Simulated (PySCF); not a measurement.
# 2-methoxypyrazine: runs on many settings, part 2 of 2

PySCF 2.14.0. Atoms count from 0. The steps go on from the part before.

## 5. Nuclear shieldings: B3LYP/pcSseg-1

What the job is given:

```
{"job": {"kind": "nmr", "xc": "B3LYP", "basis": "pcSseg-1", "pop": true}, "charge": 0, "multiplicity": 1}
C     -2.396513    -0.554546     0.098982
O     -1.589625     0.604071     0.220881
C     -0.272954     0.419042     0.088786
C      0.587943     1.528617     0.186727
N      1.887063     1.392475     0.060798
C      2.363368     0.168493    -0.161978
C      1.520049    -0.921310    -0.257683
N      0.202601    -0.798641    -0.132940
H     -3.423535    -0.217037     0.217254
H     -2.255381    -1.017247    -0.879971
H     -2.141144    -1.283762     0.870745
H      0.200500     2.520473     0.366739
H      3.435176     0.083035    -0.262190
H      1.881773    -1.924135    -0.438315
```

Level: GIAO B3LYP/pcSseg-1 NMR shielding, non-relativistic, gas phase.

What it wrote:

```text
coarse grid: 12360 points
cycle   1  E = -378.6783121299  dE =  1.469e+00  |g| = 5.921e-01  |ddm| = 3.534e+00
cycle   2  E = -378.5997227476  dE =  7.859e-02  |g| = 8.959e-01  |ddm| = 1.044e+00
cycle   3  E = -378.7423727302  dE = -1.426e-01  |g| = 1.069e-01  |ddm| = 6.075e-01
cycle   4  E = -378.7440965161  dE = -1.724e-03  |g| = 5.667e-02  |ddm| = 1.099e-01
cycle   5  E = -378.7446959334  dE = -5.994e-04  |g| = 1.660e-02  |ddm| = 4.660e-02
cycle   6  E = -378.7447494078  dE = -5.347e-05  |g| = 6.291e-03  |ddm| = 1.824e-02
cycle   7  E = -378.7447590138  dE = -9.606e-06  |g| = 1.792e-03  |ddm| = 6.576e-03
final grid: 121464 points
cycle   8  E = -378.8156647106  dE = -3.331e-05  |g| = 7.620e-03  |ddm| = 2.793e-02
cycle   9  E = -378.8156453425  dE =  1.937e-05  |g| = 1.244e-02  |ddm| = 1.450e-02
cycle  10  E = -378.8156765835  dE = -3.124e-05  |g| = 1.472e-03  |ddm| = 9.627e-03
cycle  11  E = -378.8156770728  dE = -4.893e-07  |g| = 3.018e-04  |ddm| = 1.461e-03
cycle  12  E = -378.8156770866  dE = -1.384e-08  |g| = 1.860e-04  |ddm| = 3.911e-04
cycle  13  E = -378.8156770949  dE = -8.229e-09  |g| = 3.236e-05  |ddm| = 1.679e-04
cycle  14  E = -378.8156770951  dE = -2.113e-10  |g| = 1.160e-05  |ddm| = 3.428e-05
converged SCF energy = -378.8156770951

GIAO shielding tensors (ppm)
atom      isotropic    diamagn.    paramagn.     s11        s22        s33       span
  0 C      125.036     243.367    -118.332     98.219    108.739    168.149     69.930
  1 O      205.066     398.631    -193.566     97.917    253.423    263.857    165.940
  2 C       12.666     256.546    -243.880    -73.840      7.398    104.440    178.281
  3 C       41.371     251.081    -209.711    -47.974     38.833    133.253    181.227
  4 N     -127.791     329.690    -457.481   -477.163   -208.115    301.904    779.066
  5 C       39.302     254.132    -214.830    -69.829     43.704    144.032    213.861
  6 C       33.817     252.054    -218.237    -70.642     33.946    138.147    208.789
  7 N      -58.227     335.915    -394.141   -322.457   -130.626    278.402    600.859
  8 H       27.749      27.926      -0.178     23.755     26.766     32.724      8.969
  9 H       27.611      29.699      -2.088     24.118     25.426     33.290      9.172
 10 H       27.623      29.662      -2.038     24.149     25.380     33.341      9.192
 11 H       23.372      30.574      -7.202     19.207     23.004     27.905      8.698
 12 H       23.500      29.612      -6.112     20.682     23.164     26.655      5.973
 13 H       23.554      31.100      -7.546     19.888     23.740     27.033      7.145
```

Run time: 18 s. Hardware: 1 thread of Arm Neoverse V1, shared host; peak memory 0.85 GiB.

In short: δ C2 169.3, C6 148.1, C5 142.6, C3 140.5, H11 8.46, H12 8.33 ppm.

## 6. NMR shieldings: BLYP/SBKJC-VDZ

Settings changed since step 5:

```diff
@@ -1,4 +1,4 @@
-{"job": {"kind": "nmr", "xc": "B3LYP", "basis": "pcSseg-1", "pop": true}, "charge": 0, "multiplicity": 1}
+{"job": {"kind": "nmr", "xc": "BLYP", "basis": "SBKJC-VDZ", "pop": false, "gauge": [2, 0, 0], "scf": {"max_cycle": 91}}, "charge": 0, "multiplicity": 1}
 C     -2.396513    -0.554546     0.098982
-O     -1.589625     0.604071     0.220881
+O     -1.993069     0.024763     0.159932
 C     -0.272954     0.419042     0.088786
```

With the program's defaults for keys left out, this is: common gauge origin BLYP/SBKJC-VDZ NMR shielding, non-relativistic, gas phase.

What it wrote:

```text
final grid: 121464 points
cycle   1  E = -63.9227795902  dE = -2.732e+00  |g| = 2.155e+00  |ddm| = 1.359e+01
cycle   2  E = -60.6423367456  dE =  3.280e+00  |g| = 3.281e+00  |ddm| = 9.108e+00
cycle   3  E = -64.6102697282  dE = -3.968e+00  |g| = 1.276e+00  |ddm| = 7.008e+00
cycle   4  E = -65.1679007716  dE = -5.576e-01  |g| = 3.188e-01  |ddm| = 2.468e+00
cycle   5  E = -64.7614365985  dE =  4.065e-01  |g| = 1.019e+00  |ddm| = 3.381e+00
cycle   6  E = -65.2053135992  dE = -4.439e-01  |g| = 1.335e-01  |ddm| = 2.525e+00
cycle   7  E = -65.1844473682  dE =  2.087e-02  |g| = 2.254e-01  |ddm| = 7.480e-01
cycle   8  E = -65.2085859953  dE = -2.414e-02  |g| = 6.387e-02  |ddm| = 5.109e-01
cycle   9  E = -65.2101321408  dE = -1.546e-03  |g| = 1.935e-02  |ddm| = 1.461e-01
cycle  10  E = -65.2102440253  dE = -1.119e-04  |g| = 8.239e-03  |ddm| = 5.974e-02
cycle  11  E = -65.2102596805  dE = -1.566e-05  |g| = 4.648e-03  |ddm| = 2.199e-02
cycle  12  E = -65.2102667112  dE = -7.031e-06  |g| = 5.672e-04  |ddm| = 1.107e-02
cycle  13  E = -65.2102668244  dE = -1.132e-07  |g| = 8.760e-05  |ddm| = 1.661e-03
cycle  14  E = -65.2102668263  dE = -1.885e-09  |g| = 3.847e-05  |ddm| = 3.107e-04
cycle  15  E = -65.2102668270  dE = -7.535e-10  |g| = 1.164e-05  |ddm| = 1.231e-04
converged SCF energy = -65.2102668270

GIAO shielding tensors (ppm)
atom      isotropic    diamagn.    paramagn.     s11        s22        s33       span
  0 C          nan         nan         nan        nan        nan        nan        nan
  1 O          nan         nan         nan        nan        nan        nan        nan
  2 C          nan         nan         nan        nan        nan        nan        nan
  3 C          nan         nan         nan        nan        nan        nan        nan
  4 N          nan         nan         nan        nan        nan        nan        nan
  5 C          nan         nan         nan        nan        nan        nan        nan
  6 C          nan         nan         nan        nan        nan        nan        nan
  7 N          nan         nan         nan        nan        nan        nan        nan
  8 H     -139.983    -202.254      62.271   -247.655   -213.677     41.384    289.039
  9 H       13.504      26.582     -13.078   -101.002     -3.043    144.557    245.559
 10 H       19.623      37.021     -17.398    -94.876      5.680    148.064    242.940
 11 H       -6.543     -13.637       7.094    -82.101    -12.800     75.271    157.372
 12 H       44.162      68.940     -24.778     35.885     45.085     51.516     15.631
 13 H       35.178      55.459     -20.282     -9.035     38.270     76.298     85.333
```

It took 7.9 s on 1 thread of Arm Neoverse V1, shared host; peak memory 0.51 GiB.

A normal end doesn't make this result sound: one atom of the first bond was moved so that the bond is 0.5 times as long; the shieldings of some atoms came out as not-a-number; a common gauge origin replaces GIAOs, so the shieldings depend on where the origin lies; the basis SBKJC-VDZ leaves the core to a potential or lacks core functions, which properties at the nuclei need.

## 7. Run by run: NMR shifts

Isotropic shieldings (ppm) of some atoms, chosen among heavy atoms and hydrogens apart, means over like atoms, with basis size and wall time:

```
                  run    C2    C5    H11     H8     O1      N4     N7  functions   time
HF/6-31G* in methanol  41.9  68.5  24.18  28.64  272.9   -97.9  -27.0        124  6.3 s
       B3LYP/pcSseg-1  12.7  39.3  23.37  27.66  205.1  -127.8  -58.2        166   18 s
```

## 8. Summary of results

What follows sums up all 2 parts.

| quantity | value |
| --- | --- |
| lowest singlet (PBE0/def2-SVPD) | 4.31 eV (288 nm), f = 0.004 |
| brightest single state of those computed | state 5, 6.13 eV, f = 0.230 |
| lowest triplet | 3.61 eV |
| shieldings of C, H (HF/6-31G*, methanol) | C2 41.9, C6 59.9, C5 68.5, C3 69.1, C0 150.9, H13 24.0, H11 24.2, H12 24.2 ppm and more |
| largest coupling of the table (mPW1PW91/def2-SVPD) | ¹J(C,H) C3–H11, 230.3 Hz |
| range of the shielding of O1 | 205.1 to 272.9 ppm |
| property runs in this session | 5, of which 0 failed and 1 gave unsound results |

In words: Single values in the summary come from the first run of each kind that ended normally (PBE0/def2-SVPD; HF/6-31G*; mPW1PW91/def2-SVPD), which need not be the best level. The lowest singlet, at 4.31 eV, is HOMO−1→LUMO 0.99 and is weak; of the 6 states computed, the strongest absorption comes from state 5 at 6.13 eV. The lowest triplet lies 0.69 eV below the lowest singlet (triplets in Tamm-Dancoff, singlets in full TDDFT). At HF/6-31G*: Shielding is most anisotropic at N4 (span 750 ppm, paramagnetic term -429 ppm). NICS(1)zz of -29 ppm above the planar ring from C2 marks a diatropic (aromatic) ring current. Of the pairs tabulated at mPW1PW91/def2-SVPD, C3–H11 couples most strongly (230.3 Hz; Fermi contact 229.6 Hz). Couplings across rotatable bonds belong to this one conformer; where others are populated, the observed values are averages. Across the 2 runs the shielding of O1 moves most, between 205.1 (B3LYP/pcSseg-1) and 272.9 ppm (HF/6-31G* in methanol). Couplings from bases without tight functions are rough.
